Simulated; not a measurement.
CH5BFNSi, SMILES BC1(F)N[SiH2]1: vertical energies of changing the electron count, run with the Python package of the program (0.2.0).

The script, `ch5bfnsi_ip.py`:
```python
"""Removing and adding an electron on CH5BFNSi at fixed geometry."""

import dft as az
from ase import Atoms


def energy(molecule, charge=0, unpaired=0):
    calc = molecule.calculation().basis(gaussian="def2-SVPD").functional("r2scan0")
    if charge:
        calc = calc.charge(charge)
    if unpaired:
        calc = calc.spin("collinear", total=unpaired)
    return calc.run().report["free_energy_ev"]

atoms = Atoms(["B", "C", "F", "N", "Si", "H", "H", "H", "H", "H"], positions=[
    (-0.6688, 0.4049, 1.3376),
    (0.0146, -0.5733, 0.3407),
    (0.4181, -1.7742, 0.8459),
    (-0.4974, -0.7135, -0.9635),
    (1.0648, 0.1281, -0.9937),
    (-0.119, 1.3663, 1.8003),
    (-1.8113, 0.259, 1.648),
    (-1.2456, 0.0362, -1.153),
    (2.0667, -0.7332, -1.5487),
    (0.8612, 1.5486, -1.3106),
])
mol = az.Crystal.molecule_from_ase(atoms)

# delta-SCF style differences, no relaxation
parent = energy(mol, 0, 0)
cation = energy(mol, 1, 1)
print(f"E(N)   = {parent:.5f} eV")
print(f"E(N-1) = {cation:.5f} eV  (1 unpaired)")
print(f"vertical ionisation energy {cation - parent:.3f} eV")
anion = energy(mol, -1, 1)
print(f"E(N+1) = {anion:.5f} eV  (1 unpaired)")
print(f"vertical electron affinity {parent - anion:.3f} eV" + ("" if anion < parent else " (unbound in this basis)"))
print(f"fundamental gap IP - EA = {cation + anion - 2 * parent:.3f} eV")
```

What does it cost to change the electron count at this fixed geometry?

At this unrelaxed geometry removing an electron costs 8.79 eV and adding one releases 0.68 eV.

What the script printed:

```console
$ python ch5bfnsi_ip.py
E(N)   = -13865.13448 eV
E(N-1) = -13856.34437 eV  (1 unpaired)
vertical ionisation energy 8.790 eV
E(N+1) = -13865.81132 eV  (1 unpaired)
vertical electron affinity 0.677 eV
fundamental gap IP - EA = 8.113 eV
```

Reading the output:
- Total energies depend on the basis set; only differences at equal settings carry meaning.
- The geometry is a force-field or estimated start, not a minimum of this method, and the basis set is short of its limit. All parts are taken at fixed geometry, without zero-point energy. At an unrelaxed start these energies can be a whole eV from those at the minimum, and a small affinity can change sign.
- Hardware and time: 74 s on 1 thread of Arm Neoverse V1, with other jobs on the host, peak memory 0.52 GiB.

(Lines on the test bed's own set-up are left out of the output.)
